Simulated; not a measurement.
Debugging a short molecular-dynamics run of AlBrH2, SMILES [AlH2][Br] (the Python package of the program (0.2.0)).

The script, `md.py`:
```python
"""Molecular dynamics of one AlBrH2 molecule."""

import warnings

import dft
import numpy as np

GEOMETRY = """
Al   -0.12040   -0.10100   -0.08780
Br    1.76400    0.55900    1.12520
H    -0.64070   -1.58810   -0.19290
H    -0.94750    1.06990   -0.86480
"""

warnings.simplefilter("ignore", dft.DeckWarning)

geometry = dft.Crystal.molecule()
for line in GEOMETRY.strip().splitlines():
    symbol, *xyz = line.split()
    geometry = geometry.atom(symbol, [float(v) for v in xyz])

job = (
    geometry.calculation()
    .basis(gaussian="def2-SVP")
    .functional("b3lyp")
)
symbols = [site.symbol for site in geometry.cartesian_sites]
start = np.array([site.position_ang for site in geometry.cartesian_sites], dtype=float)
report = job.relax(force_tolerance=0.02, max_steps=30).run(outdir="tmp", threads=1).report
end = np.array(report["positions_ang"])
minimum = dft.Crystal.molecule()
for symbol, place in zip(symbols, end):
    minimum = minimum.atom(symbol, place.tolist())

# dynamics from the relaxed geometry
job = (
    minimum.calculation()
    .basis(gaussian="def2-SVP")
    .functional("b3lyp")
    .md("nvt_langevin", timestep=0.5, steps=20, temperature=500, initial_velocities="maxwell_boltzmann", seed=43, friction=0.02)
)
frames = []
res = job.session().plan().execute(on_event=lambda e: frames.append(e["data"]) if e["event"] == "md_step" else None)
print("t (fs)   E_pot (eV)      E_kin (eV)   T (K)   d(0-1) (A)")
for f in frames[::1]:
    xyz = np.array(f["positions_ang"])
    print(f"{f['time_fs']:6.2f} {f['lagrangian_ev']:14.5f} {f['e_kin_ev']:10.5f} {f['temperature_k']:8.1f} {np.linalg.norm(xyz[0] - xyz[1]):9.4f}")
print("mean temperature", round(float(np.mean([f["temperature_k"] for f in frames])), 1), "K")
```

```console
$ python md.py
Traceback (most recent call last):
  File "md.py", line 29, in <module>
    report = job.relax(force_tolerance=0.02, max_steps=30).run(outdir="tmp", threads=1).report
             ~~~~~~~~~~~~~~~~~~~~~~~~~~~~~~~~~~~~~~~~~~~~~~~~~^^^^^^^^^^^^^^^^^^^^^^^^^
TypeError: Calculation.run() got an unexpected keyword argument 'outdir'
$ echo $?
1
```

What is wrong, and how is it mended?

The fault: run() has no such keyword. The cap on steps that the faulty run carried goes too. The change:

```diff
--- before
+++ after
@@ -28,3 +28,3 @@
 start = np.array([site.position_ang for site in geometry.cartesian_sites], dtype=float)
-report = job.relax(force_tolerance=0.02, max_steps=30).run(outdir="tmp", threads=1).report
+report = job.relax(force_tolerance=0.02).run(threads=1).report
 end = np.array(report["positions_ang"])
```

After the fix:

```console
$ python md.py
t (fs)   E_pot (eV)      E_kin (eV)   T (K)   d(0-1) (A)
  0.00   -76667.95234    0.19389    375.0    2.2685
  0.50   -76667.94954    0.20593    398.3    2.2660
  1.00   -76667.94194    0.16788    324.7    2.2634
  1.50   -76667.93018    0.18465    357.1    2.2605
  2.00   -76667.91599    0.15391    297.7    2.2573
  2.50   -76667.90091    0.18108    350.2    2.2541
  3.00   -76667.88440    0.18365    355.2    2.2505
  3.50   -76667.86912    0.16052    310.5    2.2467
  4.00   -76667.85549    0.16935    327.5    2.2429
  4.50   -76667.84341    0.16356    316.3    2.2394
  5.00   -76667.83363    0.18384    355.6    2.2360
  5.50   -76667.82993    0.15734    304.3    2.2331
  6.00   -76667.83331    0.17125    331.2    2.2306
  6.50   -76667.84055    0.20051    387.8    2.2275
  7.00   -76667.85049    0.21518    416.2    2.2249
  7.50   -76667.86174    0.20880    403.8    2.2230
  8.00   -76667.87174    0.25012    483.8    2.2213
  8.50   -76667.87963    0.25800    499.0    2.2195
  9.00   -76667.88409    0.27990    541.4    2.2175
  9.50   -76667.88323    0.27282    527.7    2.2153
 10.00   -76667.87776    0.29265    566.0    2.2130
mean temperature 391.9 K
```

What to keep in mind:
- Total energies depend on the basis set; only differences at equal settings carry meaning.
- The trajectory is only some femtoseconds long, so its temperature is not equilibrated; where the script doesn't relax first, it starts from a rough generated geometry.
- b3lyp holds the VWN-RPA fit, as in Gaussian; the form of ORCA and Turbomole is b3lyp5.
- The printed temperature counts all 3N degrees of freedom under Langevin dynamics, so the first row lies under the target.
- Run time: 36 s on 1 thread of Arm Neoverse V2, with other jobs on the host, peak memory 0.18 GiB.
